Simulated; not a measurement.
# Ti4Pb: from a guess to a relaxed structure, part 2 of 3

Where does this trial cell of Ti4Pb go when cell and atoms are let free?

DFT PBE, scalar-relativistic, plane waves, PAW. The steps go on from the part before.

## Step 3: A loose first relaxation

input.yaml, as its differences from that of step 2:

```diff
@@ -24 +24,6 @@
   eigenvalues: true
+relax:
+  adjacent_minimum: "off"
+  f_tol: 0.04
+  max_steps: 70
+  cell: { stress_tol: 0.4 }
```

Started as:

```console
> dft run input.yaml --threads 1 --pin off --max-ram 2560MiB --backend cpu --events-out ev --progress --plain --runs-dir out
```

Log:

```text
Warning: RAYON_NUM_THREADS=1 ignored (pool sized by the plan → 1); use --threads N
Engine: dft, aarch64-unknown-linux-gnu
Pseudopotentials: kind: paw
Pseudopotential: Ti, paw, valence charge 12, recommended cutoff 420 eV (normal), Ti.paw
Pseudopotential: Pb, paw, valence charge 14, recommended cutoff 420 eV (normal), Pb.paw
Functional definition: PBE
  parameter kappa = 0.804
  parameter beta = 0.06672455060314922
  exchange = pbe_x(kappa = kappa, mu = beta*pi^2/3)
  correlation = pbe_c(beta = beta)
Crystal: 5 atoms, lattice volume = 82.200 Å³
Basis set: ecut = 420 eV, 1575 PW (Γ), exchange–correlation on 60×60×60 points (8 copies of the dense FFT grid, shifted against one another)
Bands: 38, of which v1, the nominal top of the filled ones, is band 31 counted from 1 (30 counted from 0)
Symmetry: 48 space group operations
Space group: Pm-3m (ITA 221), of the structure as read, at distance tolerance 4.3e-5 Å
k-points: 10 of 64
Non-local potential: Ti, projectors of the file, l = 0: 3, l = 1: 2, l = 2: 3, l = 3: 1
Non-local potential: Pb, projectors of the file, l = 0: 2, l = 1: 2, l = 2: 2, l = 3: 2
PAW form: soft (Blöchl's): semilocal exchange-correlation on the pseudo side does not see the compensation charge
PAW one-centre angular grid: Ti, 590 points (default); XC on 64 Gauss nodes
PAW one-centre angular grid: Pb, 590 points (default); XC on 64 Gauss nodes
Initial density: superposition of atomic densities (neutral atoms: chi_scale 0, normalization atom), corrected by the library's trained network
Initial wavefunctions: pseudopotential atomic-orbital guess
Functional: x = pbe(κ = 0.804, μ = 0.2195149727645171), c = pbe(β = 0.06672455060314922)
SCF iter   1: F=—  HF=-21900.199196 eV  |F-HF|=—  |Δ(HF+E_count)|=         —  Δρ=1.27e-2  dr2=4.65e-2  ethr=1.77e-3  ⟨swp⟩=6.0  Hψ=1667  notcnv=0
preconditioner: auto → Resta (q_TF=auto, 2.603 Å⁻¹)  ε∞=7.5  [insulator: Δε(μ)=0.154 eV  Ē_g=8.815 eV  σ=0.100 eV  W_gap=0.53  n_scr=26 (ndim 8)  ℏωp=22.4 eV  f_vac=0.000  D(μ)=6.20/eV (n_scr^D=80)  ε∞_Penn≈7.5]
SCF iter   2: F=—  HF=-21900.195252 eV  |F-HF|=—  |Δ(HF+E_count)|=   3.94e-3  Δρ=6.91e-3  dr2=1.28e-2  ethr=7.51e-5  ⟨swp⟩=1.7  Hψ=488  notcnv=0  defer=1
SCF iter   3: F=—  HF=-21900.195130 eV  |F-HF|=—  |Δ(HF+E_count)|=   1.22e-4  Δρ=1.65e-3  dr2=1.85e-3  ethr=2.07e-5  ⟨swp⟩=2.0  Hψ=448  notcnv=0  defer=1
SCF iter   4: F=—  HF=-21900.194962 eV  |F-HF|=—  |Δ(HF+E_count)|=   1.68e-4  Δρ=3.82e-4  dr2=1.21e-4  ethr=2.99e-6  ⟨swp⟩=2.3  Hψ=531  notcnv=0  defer=1
SCF iter   5: F=—  HF=-21900.194955 eV  |F-HF|=—  |Δ(HF+E_count)|=   7.03e-6  Δρ=9.11e-5  dr2=5.37e-6  ethr=1.95e-7  ⟨swp⟩=2.0  Hψ=448  notcnv=0  defer=1
SCF iter   6: F=—  HF=-21900.195042 eV  |F-HF|=—  |Δ(HF+E_count)|=   8.66e-5  Δρ=1.66e-5  dr2=2.18e-7  ethr=8.66e-9  ⟨swp⟩=2.1  Hψ=470  notcnv=0  defer=1
SCF iter   7: F=-21900.195042 eV  HF=-21900.195042 eV  |F-HF|=1.67e-9  |Δ(HF+E_count)|=   1.72e-8  Δρ=3.83e-6  dr2=1.18e-8  ethr=1.61e-10  ⟨swp⟩=9.3  Hψ=1504  notcnv=0
SCF 1 converged in 7 iterations: F = -21900.195042 eV  dr2 = 1.18e-8
relax step   1: F+E_penalty+E_count = -21900.19504191 eV  Δ(F+E_penalty+E_count) = +0.000e0 eV  max|allowed force component| = 2.950e-29 eV/Å  Δτ_max = 0.0000 Å  P = +24.707 GPa  Ω = 82.200 Å³  (7 SCF iters, dr2 threshold 1.00e-7 eV, accepted)
Crystal: 5 atoms, lattice volume = 94.818 Å³
Basis set: ecut = 420 eV, 1863 PW (Γ), exchange–correlation on 60×60×60 points (8 copies of the dense FFT grid, shifted against one another)
Initial density: handed on by an earlier stage of this run
Initial wavefunctions: those handed on with the density
SCF iter   1: F=—  HF=-21902.059999 eV  |F-HF|=—  |Δ(HF+E_count)|=         —  Δρ=4.50e-2  dr2=5.05e0  ethr=3.10e-3  ⟨swp⟩=9.9  Hψ=1671  notcnv=0
preconditioner: auto → Kerker (q_TF=auto, 2.542 Å⁻¹)  [metal: Δε(μ)=0.031 eV  Ē_g=8.648 eV  σ=0.100 eV  W_gap=0.17  n_scr=26 (ndim 8)  ℏωp=20.9 eV  f_vac=0.000  D(μ)=13.14/eV (n_scr^D=202)]
SCF iter   2: F=—  HF=-21901.620562 eV  |F-HF|=—  |Δ(HF+E_count)|=   4.39e-1  Δρ=2.13e-2  dr2=1.40e0  ethr=3.10e-3  ⟨swp⟩=2.2  Hψ=530  notcnv=0  defer=2
SCF iter   3: F=—  HF=-21901.391282 eV  |F-HF|=—  |Δ(HF+E_count)|=   2.29e-1  Δρ=6.56e-3  dr2=1.44e-1  ethr=2.26e-3  ⟨swp⟩=2.4  Hψ=522  notcnv=0  defer=2
SCF iter   4: F=—  HF=-21901.364757 eV  |F-HF|=—  |Δ(HF+E_count)|=   2.65e-2  Δρ=1.44e-3  dr2=4.41e-3  ethr=2.32e-4  ⟨swp⟩=2.0  Hψ=527  notcnv=0  defer=11
SCF iter   5: F=—  HF=-21901.364074 eV  |F-HF|=—  |Δ(HF+E_count)|=   6.83e-4  Δρ=6.76e-4  dr2=4.19e-4  ethr=7.11e-6  ⟨swp⟩=2.0  Hψ=463  notcnv=0  defer=11
SCF iter   6: F=—  HF=-21901.364692 eV  |F-HF|=—  |Δ(HF+E_count)|=   6.19e-4  Δρ=1.84e-4  dr2=3.42e-5  ethr=6.76e-7  ⟨swp⟩=2.1  Hψ=508  notcnv=0  defer=11
SCF iter   7: F=—  HF=-21901.364694 eV  |F-HF|=—  |Δ(HF+E_count)|=   1.88e-6  Δρ=5.99e-5  dr2=4.12e-6  ethr=5.52e-8  ⟨swp⟩=2.1  Hψ=491  notcnv=0  defer=11
SCF iter   8: F=-21901.364694 eV  HF=-21901.364694 eV  |F-HF|=9.47e-8  |Δ(HF+E_count)|=   1.10e-7  Δρ=1.39e-5  dr2=2.16e-7  ethr=8.06e-10  ⟨swp⟩=10.2  Hψ=1853  notcnv=0
SCF 2 converged in 8 iterations: F = -21901.364694 eV  dr2 = 2.16e-7
relax step   2: F+E_penalty+E_count = -21901.36469402 eV  Δ(F+E_penalty+E_count) = -1.170e0 eV  max|allowed force component| = 1.785e-29 eV/Å  Δτ_max = 0.0000 Å  P = +6.876 GPa  Ω = 94.818 Å³  energy of the carried Pulay correction = -3.598e-3 eV  (8 SCF iters, dr2 threshold 5.00e-7 eV, accepted)
Crystal: 5 atoms, lattice volume = 100.771 Å³
Basis set: ecut = 420 eV, 1935 PW (Γ), exchange–correlation on 60×60×60 points (8 copies of the dense FFT grid, shifted against one another)
iter 1 solved again at ethr=1.03e-3 eV; its pass at ethr=3.10e-3 eV (dr2=6.38e-1 eV) is discarded
SCF iter   1: F=—  HF=-21901.614167 eV  |F-HF|=—  |Δ(HF+E_count)|=         —  Δρ=1.52e-2  dr2=6.50e-1  ethr=1.03e-3  ⟨swp⟩=1.0  Hψ=1944  notcnv=0
preconditioner: auto → Kerker (q_TF=auto, 2.516 Å⁻¹)  [metal: Δε(μ)=0.066 eV  Ē_g=8.227 eV  σ=0.100 eV  W_gap=0.35  n_scr=26 (ndim 8)  ℏωp=20.3 eV  f_vac=0.000  D(μ)=8.08/eV (n_scr^D=80)]
SCF iter   2: F=—  HF=-21901.543762 eV  |F-HF|=—  |Δ(HF+E_count)|=   7.04e-2  Δρ=5.88e-3  dr2=1.42e-1  ethr=1.03e-3  ⟨swp⟩=2.2  Hψ=483  notcnv=0
SCF iter   3: F=—  HF=-21901.517477 eV  |F-HF|=—  |Δ(HF+E_count)|=   2.63e-2  Δρ=2.58e-3  dr2=2.37e-2  ethr=2.29e-4  ⟨swp⟩=2.0  Hψ=532  notcnv=0
SCF iter   4: F=—  HF=-21901.512775 eV  |F-HF|=—  |Δ(HF+E_count)|=   4.70e-3  Δρ=6.97e-4  dr2=9.09e-4  ethr=3.82e-5  ⟨swp⟩=2.0  Hψ=483  notcnv=0
SCF iter   5: F=—  HF=-21901.512612 eV  |F-HF|=—  |Δ(HF+E_count)|=   1.63e-4  Δρ=1.85e-4  dr2=2.80e-5  ethr=1.47e-6  ⟨swp⟩=2.1  Hψ=501  notcnv=0
SCF iter   6: F=—  HF=-21901.513436 eV  |F-HF|=—  |Δ(HF+E_count)|=   8.24e-4  Δρ=4.68e-5  dr2=2.69e-6  ethr=4.51e-8  ⟨swp⟩=3.0  Hψ=725  notcnv=0
SCF iter   7: F=-21901.513436 eV  HF=-21901.513436 eV  |F-HF|=3.55e-8  |Δ(HF+E_count)|=   3.25e-7  Δρ=1.23e-5  dr2=1.65e-7  ethr=8.06e-10  ⟨swp⟩=8.0  Hψ=1586  notcnv=0
SCF 3 converged in 7 iterations: F = -21901.513436 eV  dr2 = 1.65e-7
relax step   3: F+E_penalty+E_count = -21901.51343601 eV  Δ(F+E_penalty+E_count) = -1.487e-1 eV  max|allowed force component| = 9.440e-30 eV/Å  Δτ_max = 0.0000 Å  P = +1.445 GPa  Ω = 100.771 Å³  energy of the carried Pulay correction = -5.125e-3 eV  (7 SCF iters, dr2 threshold 5.00e-7 eV, accepted)
Crystal: 5 atoms, lattice volume = 102.482 Å³
Basis set: ecut = 420 eV, 2007 PW (Γ), exchange–correlation on 60×60×60 points (8 copies of the dense FFT grid, shifted against one another)
iter 1 solved again at ethr=7.23e-5 eV; its pass at ethr=3.10e-3 eV (dr2=4.48e-2 eV) is discarded
SCF iter   1: F=—  HF=-21901.527571 eV  |F-HF|=—  |Δ(HF+E_count)|=         —  Δρ=3.95e-3  dr2=4.49e-2  ethr=7.23e-5  ⟨swp⟩=1.0  Hψ=1981  notcnv=0
preconditioner: auto → Kerker (q_TF=auto, 2.509 Å⁻¹)  [metal: Δε(μ)=0.090 eV  Ē_g=8.051 eV  σ=0.100 eV  W_gap=0.46  n_scr=26 (ndim 8)  ℏωp=20.1 eV  f_vac=0.000  D(μ)=6.74/eV (n_scr^D=80)]
SCF iter   2: F=—  HF=-21901.522434 eV  |F-HF|=—  |Δ(HF+E_count)|=   5.14e-3  Δρ=1.43e-3  dr2=8.06e-3  ethr=7.23e-5  ⟨swp⟩=2.0  Hψ=444  notcnv=0
SCF iter   3: F=—  HF=-21901.520913 eV  |F-HF|=—  |Δ(HF+E_count)|=   1.52e-3  Δρ=7.04e-4  dr2=2.05e-3  ethr=1.30e-5  ⟨swp⟩=2.0  Hψ=454  notcnv=0
SCF iter   4: F=—  HF=-21901.520466 eV  |F-HF|=—  |Δ(HF+E_count)|=   4.47e-4  Δρ=2.09e-4  dr2=7.98e-5  ethr=3.30e-6  ⟨swp⟩=2.0  Hψ=463  notcnv=0
SCF iter   5: F=—  HF=-21901.521290 eV  |F-HF|=—  |Δ(HF+E_count)|=   8.24e-4  Δρ=5.40e-5  dr2=2.55e-6  ethr=1.29e-7  ⟨swp⟩=2.0  Hψ=468  notcnv=0
SCF iter   6: F=-21901.521290 eV  HF=-21901.521290 eV  |F-HF|=3.92e-8  |Δ(HF+E_count)|=   6.96e-8  Δρ=1.29e-5  dr2=2.00e-7  ethr=8.06e-10  ⟨swp⟩=7.4  Hψ=1749  notcnv=0
SCF 4 converged in 6 iterations: F = -21901.521290 eV  dr2 = 2.00e-7
relax step   4: F+E_penalty+E_count = -21901.52129013 eV  Δ(F+E_penalty+E_count) = -7.854e-3 eV  max|allowed force component| = 6.101e-30 eV/Å  Δτ_max = 0.0000 Å  P = +0.120 GPa  Ω = 102.482 Å³  energy of the carried Pulay correction = -5.546e-3 eV  (6 SCF iters, dr2 threshold 5.00e-7 eV, accepted)
Basis set: ecut = 420 eV, 2007 PW (Γ), exchange–correlation on 64×64×64 points (8 copies of the dense FFT grid, shifted against one another)
Initial wavefunctions: pseudopotential atomic-orbital guess (no wavefunctions were taken with the density)
iter 1 solved again at ethr=1.60e-7 eV; its pass at ethr=3.10e-3 eV (dr2=9.89e-5 eV) is discarded
SCF iter   1: F=—  HF=-21901.534670 eV  |F-HF|=—  |Δ(HF+E_count)|=         —  Δρ=6.08e-4  dr2=2.23e-5  ethr=1.60e-7  ⟨swp⟩=3.6  Hψ=2561  notcnv=0
preconditioner: auto → Kerker (q_TF=auto, 2.509 Å⁻¹)  [metal: Δε(μ)=0.096 eV  Ē_g=8.004 eV  σ=0.100 eV  W_gap=0.49  n_scr=26 (ndim 8)  ℏωp=20.1 eV  f_vac=0.000  D(μ)=6.61/eV (n_scr^D=80)]
SCF iter   2: F=—  HF=-21901.535263 eV  |F-HF|=—  |Δ(HF+E_count)|=   5.93e-4  Δρ=3.22e-4  dr2=1.72e-5  ethr=3.60e-8  ⟨swp⟩=2.0  Hψ=696  notcnv=0
SCF iter   3: F=—  HF=-21901.535569 eV  |F-HF|=—  |Δ(HF+E_count)|=   3.06e-4  Δρ=8.12e-5  dr2=4.57e-6  ethr=2.77e-8  ⟨swp⟩=2.1  Hψ=482  notcnv=0
SCF iter   4: F=—  HF=-21901.535571 eV  |F-HF|=—  |Δ(HF+E_count)|=   1.57e-6  Δρ=1.75e-5  dr2=3.09e-7  ethr=7.38e-9  ⟨swp⟩=2.0  Hψ=449  notcnv=0
SCF iter   5: F=—  HF=-21901.535571 eV  |F-HF|=—  |Δ(HF+E_count)|=   5.64e-8  Δρ=3.84e-6  dr2=1.89e-8  ethr=4.98e-10  ⟨swp⟩=2.0  Hψ=461  notcnv=0
SCF iter   6: F=-21901.535571 eV  HF=-21901.535571 eV  |F-HF|=4.15e-10  |Δ(HF+E_count)|=   8.43e-9  Δρ=1.12e-6  dr2=1.68e-9  ethr=5.16e-12  ⟨swp⟩=4.6  Hψ=1405  notcnv=0
SCF 5 converged in 6 iterations: F = -21901.535571 eV  dr2 = 1.68e-9
relax step   5: F+E_penalty+E_count = -21901.53557080 eV  Δ(F+E_penalty+E_count) = -1.428e-2 eV  max|allowed force component| = 1.917e-29 eV/Å  Δτ_max = 0.0000 Å  P = +0.453 GPa  Ω = 102.482 Å³  stress off target by 4.53e-1 GPa  SCF on the basis re-selected at this cell (its energy is not comparable with the rows above)  (6 SCF iters)
basis re-selected at this cell: Δ(F+E_penalty+E_count) = -1.428e-2 eV, ΔP = +0.334 GPa vs the last step (what re-selecting the basis moved, of the pressure what is left beyond the Pulay correction that the steps carried, after the strain that the cell walked since its last selection, with what the two solves' SCF thresholds leave and, on support functions, any second-order correction that the steps lacked; it is no measure of the basis error at this ecutwfc). The dense FFT grid was sized anew with the basis: this SCF ran on 32×32×32 points, the steps before it on 30×30×30, so part of this shift can come from that change (see relax.cell in the input reference). This SCF's stress stands 4.53e-1 GPa from its target on what of the cell is left free (relax.cell.stress_tol is 4.00e-1 GPa) and its largest allowed force component is 1.92e-29 eV/Å (relax.f_tol is 4.00e-2 eV/Å): not within both, so this SCF does not close the relaxation
Crystal: 5 atoms, lattice volume = 103.092 Å³
iter 1 solved again at ethr=9.25e-6 eV; its pass at ethr=3.10e-3 eV (dr2=5.74e-3 eV) is discarded
SCF iter   1: F=—  HF=-21901.537125 eV  |F-HF|=—  |Δ(HF+E_count)|=         —  Δρ=1.37e-3  dr2=5.44e-3  ethr=9.25e-6  ⟨swp⟩=1.6  Hψ=1680  notcnv=0
preconditioner: auto → Kerker (q_TF=auto, 2.507 Å⁻¹)  [metal: Δε(μ)=0.097 eV  Ē_g=8.005 eV  σ=0.100 eV  W_gap=0.50  n_scr=26 (ndim 8)  ℏωp=20.0 eV  f_vac=0.000  D(μ)=6.67/eV (n_scr^D=80)]
SCF iter   2: F=—  HF=-21901.536516 eV  |F-HF|=—  |Δ(HF+E_count)|=   6.08e-4  Δρ=4.93e-4  dr2=9.56e-4  ethr=8.78e-6  ⟨swp⟩=2.0  Hψ=435  notcnv=0
preconditioner: auto → Resta (q_TF=auto, 2.507 Å⁻¹)  ε∞=7.3  [insulator: Δε(μ)=0.098 eV  Ē_g=8.002 eV  σ=0.100 eV  W_gap=0.50  n_scr=26 (ndim 8)  ℏωp=20.0 eV  f_vac=0.000  D(μ)=6.62/eV (n_scr^D=80)  ε∞_Penn≈7.3]
SCF iter   3: F=—  HF=-21901.536341 eV  |F-HF|=—  |Δ(HF+E_count)|=   1.75e-4  Δρ=4.63e-4  dr2=4.29e-4  ethr=1.54e-6  ⟨swp⟩=2.0  Hψ=467  notcnv=0
SCF iter   4: F=—  HF=-21901.536413 eV  |F-HF|=—  |Δ(HF+E_count)|=   7.18e-5  Δρ=9.46e-5  dr2=9.51e-6  ethr=6.93e-7  ⟨swp⟩=2.0  Hψ=452  notcnv=0
iter 5 did not close the SCF: its close was put off for the readings that it lacked (scf_convergence_deferred on its scf_iter line)
SCF iter   5: F=-21901.536411 eV  HF=-21901.536411 eV  |F-HF|=5.19e-8  |Δ(HF+E_count)|=   1.61e-6  Δρ=2.12e-5  dr2=2.91e-7  ethr=1.53e-8  ⟨swp⟩=2.0  Hψ=597  notcnv=0
SCF iter   6: F=-21901.536411 eV  HF=-21901.536411 eV  |F-HF|=9.53e-10  |Δ(HF+E_count)|=   1.26e-8  Δρ=3.82e-6  dr2=1.21e-8  ethr=4.70e-10  ⟨swp⟩=3.3  Hψ=1531  notcnv=0
SCF 6 converged in 6 iterations: F = -21901.536411 eV  dr2 = 1.21e-8
relax step   6: F+E_penalty+E_count = -21901.53641140 eV  Δ(F+E_penalty+E_count) = -8.406e-4 eV  max|allowed force component| = 6.626e-29 eV/Å  Δτ_max = 0.0000 Å  P = +0.039 GPa  Ω = 103.092 Å³  energy of the carried Pulay correction = -9.149e-5 eV  (6 SCF iters, dr2 threshold 5.00e-7 eV, accepted)
iter 1 solved again at ethr=1.14e-7 eV; its pass at ethr=3.10e-3 eV (dr2=7.08e-5 eV) is discarded
SCF iter   1: F=—  HF=-21901.536311 eV  |F-HF|=—  |Δ(HF+E_count)|=         —  Δρ=1.15e-4  dr2=2.97e-7  ethr=1.14e-7  ⟨swp⟩=3.7  Hψ=2606  notcnv=0
preconditioner: auto → Resta (q_TF=auto, 2.507 Å⁻¹)  ε∞=7.3  [insulator: Δε(μ)=0.099 eV  Ē_g=7.989 eV  σ=0.100 eV  W_gap=0.51  n_scr=26 (ndim 8)  ℏωp=20.0 eV  f_vac=0.000  D(μ)=6.63/eV (n_scr^D=80)  ε∞_Penn≈7.3]
SCF iter   2: F=—  HF=-21901.536489 eV  |F-HF|=—  |Δ(HF+E_count)|=   1.79e-4  Δρ=5.80e-5  dr2=7.76e-8  ethr=4.78e-10  ⟨swp⟩=2.3  Hψ=611  notcnv=0
iter 3 did not close the SCF: its close was put off for the readings that it lacked (scf_convergence_deferred on its scf_iter line)
SCF iter   3: F=-21901.536505 eV  HF=-21901.536505 eV  |F-HF|=2.75e-9  |Δ(HF+E_count)|=   1.55e-5  Δρ=1.15e-6  dr2=5.06e-10  ethr=1.25e-10  ⟨swp⟩=1.0  Hψ=380  notcnv=0
iter 4 did not close the SCF: its close was put off for the readings that it lacked (scf_convergence_deferred on its scf_iter line)
SCF iter   4: F=-21901.536505 eV  HF=-21901.536505 eV  |F-HF|=5.46e-11  |Δ(HF+E_count)|=   2.64e-9  Δρ=4.57e-7  dr2=1.92e-10  ethr=1.00e-12  ⟨swp⟩=2.0  Hψ=463  notcnv=0
iter 5 did not close the SCF: its close was put off for the readings that it lacked (scf_convergence_deferred on its scf_iter line)
SCF iter   5: F=-21901.536505 eV  HF=-21901.536505 eV  |F-HF|=6.91e-11  |Δ(HF+E_count)|=  1.27e-10  Δρ=2.68e-7  dr2=9.47e-11  ethr=1.00e-12  ⟨swp⟩=1.9  Hψ=437  notcnv=0
SCF iter   6: F=-21901.536505 eV  HF=-21901.536505 eV  |F-HF|=7.28e-12  |Δ(HF+E_count)|=    0.00e0  Δρ=1.10e-7  dr2=1.56e-11  ethr=1.00e-12  ⟨swp⟩=2.8  Hψ=943  notcnv=0
SCF 7 converged in 6 iterations: F = -21901.536505 eV  dr2 = 1.56e-11
relax step   7: F+E_penalty+E_count = -21901.53650469 eV  Δ(F+E_penalty+E_count) = -9.329e-5 eV  max|allowed force component| = 4.649e-29 eV/Å  Δτ_max = 0.0000 Å  P = +0.036 GPa  Ω = 103.092 Å³  stress off target by 3.57e-2 GPa  SCF on the basis re-selected at this cell (its energy is not comparable with the rows above)  (6 SCF iters)
basis re-selected at this cell: Δ(F+E_penalty+E_count) = -9.329e-5 eV, ΔP = -0.003 GPa vs the last step (what re-selecting the basis moved, of the pressure what is left beyond the Pulay correction that the steps carried, after the strain that the cell walked since its last selection, with what the two solves' SCF thresholds leave and, on support functions, any second-order correction that the steps lacked; it is no measure of the basis error at this ecutwfc). This SCF's stress stands 3.57e-2 GPa from its target on what of the cell is left free (relax.cell.stress_tol is 4.00e-1 GPa) and its largest allowed force component is 4.65e-29 eV/Å (relax.f_tol is 4.00e-2 eV/Å): within both
SCF converged after 6 iterations
Free energy (F): -21901.536505 eV
Harris-Foulkes:  -21901.536505 eV  (|F-HF|=7.28e-12)
Internal energy: -21901.503340 eV  (E = F + TS)
E sigma→0 (E₀):  -21901.519922 eV
Entropy (-TS):   -0.033165 eV (-6.633 meV/atom)
Fermi energy:    12.032127 eV
--- Per-component energies (eV) ---
  E_band       = -702.202981
  E_kinetic    = 1392.201369
  E_local      = -4951.846671  (includes V_loc(G=0)·N_el)
  E_nonlocal   = 393.775608
  E_hartree    = 2060.353832
  E_xc         = -609.121636
  E_vxc        = -618.819612  (∫ρ·V_xc dr)
  E_paw        = -14608.110739  (= ΣΔE_a)
  E_vpaw       = -1038.221872  (= ΣTr[D̂ρ^β])
  E_aug_tail   = 0.000490  (compensation charges beyond the density's cutoff)
  E_ewald      = -5578.755594
  E_smearing   = -0.033165  (= −TS)
  E_closure    = -0.000000  (closes the sum)
  Σ components = -21901.536505   (vs F -21901.536505, Δ=0.00e0)
--- Forces (eV/Å), atoms counted from 1 ---
  atom   1  Ti     0.00000000    -0.00000000    -0.00000000
  atom   2  Ti     0.00000000     0.00000000     0.00000000
  atom   3  Ti     0.00000000     0.00000000    -0.00000000
  atom   4  Ti    -0.00000000     0.00000000    -0.00000000
  atom   5  Pb     0.00000000    -0.00000000     0.00000000
  max |Σ_I F_I| component: 6.21e-29 eV/Å
--- Stress (GPa, compression-positive) ---
        0.035712      -0.000000       0.000000
       -0.000000       0.035712      -0.000000
        0.000000      -0.000000       0.035712
  P = ⅓ Tr σ = 0.0357 GPa (0.357 kbar)
--- Band table (eV; the first three rows and the last of 10) ---
  k-point 0: bands = ["-44.8376", "-44.7402", "-44.7402", "-43.2286", "-21.5489", "-21.5489", "-21.5489", "-21.1281", "-21.1281", "-21.1281", "-21.0967", "-21.0967", "-21.0967", "-19.1137", "-19.1137", "-19.1137", "-4.4898", "-4.4898", "-4.4825", "-4.4825", "-4.4825", "2.8462", "9.4823", "9.7255", "9.7255", "9.7255", "10.4835", "10.4835", "11.3610", "11.3610", "11.4465", "11.4465", "11.4465", "13.2208", "13.2208", "13.2208", "13.4131", "14.3375"]
  k-point 1: bands = ["-44.8232", "-44.7444", "-44.7402", "-43.2429", "-21.5354", "-21.5354", "-21.3406", "-21.1320", "-21.1320", "-21.1289", "-21.1052", "-21.1052", "-21.0725", "-19.3902", "-19.1168", "-19.1168", "-4.4877", "-4.4820", "-4.4819", "-4.4819", "-4.4796", "3.1161", "8.5065", "9.7840", "9.7866", "9.7866", "10.5512", "10.6317", "11.1700", "11.5396", "11.5396", "11.5635", "12.4017", "13.0743", "13.2985", "13.2985", "13.6846", "13.9885"]
  k-point 2: bands = ["-44.8064", "-44.7508", "-44.7402", "-43.2574", "-21.5211", "-21.5211", "-21.1789", "-21.1393", "-21.1393", "-21.1297", "-21.1113", "-21.1113", "-20.9038", "-19.7643", "-19.1198", "-19.1198", "-4.4857", "-4.4815", "-4.4813", "-4.4813", "-4.4694", "3.4598", "7.4867", "9.8083", "9.8083", "9.8468", "10.7498", "10.7908", "11.9806", "12.1037", "12.1589", "12.1589", "12.4619", "12.4619", "12.8005", "12.9263", "13.4081", "13.4529"]
  k-point 9: bands = ["-44.7508", "-44.7508", "-44.7508", "-43.3187", "-21.1967", "-21.1967", "-21.1967", "-21.0841", "-21.0841", "-21.0841", "-20.9667", "-20.8717", "-20.8717", "-19.7985", "-19.7985", "-19.7985", "-4.4917", "-4.4917", "-4.4917", "-4.4597", "-4.4597", "3.9667", "9.5710", "9.5710", "9.5710", "10.3718", "10.3718", "10.3718", "12.3882", "12.4629", "12.4629", "12.4629", "13.3401", "13.3541", "13.3541", "13.3541", "13.6055", "13.6055"]
--- Relaxed structure (5 steps of the walk, 5 accepted, 2 SCFs on fresh bases) ---
  F+E_penalty+E_count = -21901.53650469 eV   max|allowed force component| = 4.649e-29 eV/Å   (the final SCF, on the basis selected at the relaxed cell)
  cell:  # Å, volume = 103.0920 Å³
    - [4.688943123108741, -3.3262415081187884e-33, 0.0]
    - [-3.3262415081187884e-33, 4.688943123108741, 0.0]
    - [1.0271626370065257e-33, 0.0, 4.688943123108741]
  atoms:
    - { symbol: Ti, position: [0.49999999999999994, 0.49999999999999994, 0.49999999999999994] }
    - { symbol: Ti, position: [5.582948724718178e-36, 0.49999999999999994, 0.49999999999999994] }
    - { symbol: Ti, position: [0.49999999999999994, 5.767509012912169e-37, 0.49999999999999994] }
    - { symbol: Ti, position: [0.49999999999999994, 0.49999999999999994, -2.0763032447602013e-37] }
    - { symbol: Pb, position: [-1.5641484443314537e-35, 1.3842021631567935e-36, -5.5368086524868466e-37] }
```

Run time: 15 s. Hardware: 1 thread of Arm Neoverse V2, shared host; peak memory 0.37 GiB.

Relaxation path:

```
step  E - E(step 1) (eV/cell)  largest force component (eV/Å)  pressure (GPa)  volume (Å³)
   1                   0.0000                          0.0000           24.71        82.20
   2                  -1.1697                          0.0000            6.88        94.82
   3                  -1.3184                          0.0000            1.45       100.77
   4                  -1.3262                          0.0000            0.12       102.48
   5                  -1.3405                          0.0000            0.45       102.48
   6                  -1.3414                          0.0000            0.04       103.09
   7                  -1.3415                          0.0000            0.04       103.09
```

Step 1 is the start. Steps 5, 7 each repeat the geometry before them on a plane-wave basis chosen anew, so the energy can jump there without any move.

|  | before | after | change |
| --- | --- | --- | --- |
| a (Å) | 4.348 | 4.689 | +7.8 % |
| b (Å) | 4.348 | 4.689 | +7.8 % |
| c (Å) | 4.348 | 4.689 | +7.8 % |
| volume (Å³/atom) | 16.44 | 20.62 | +25.4 % |
| shortest distance (Å) | 2.174 | 2.344 | +7.8 % |
| space group (0.01 Å) | Pm-3m | Pm-3m | same |

The run keeps the 48 symmetry operations of the start, so it could not have lowered the symmetry.

(Part 2 of 3 ends here.)
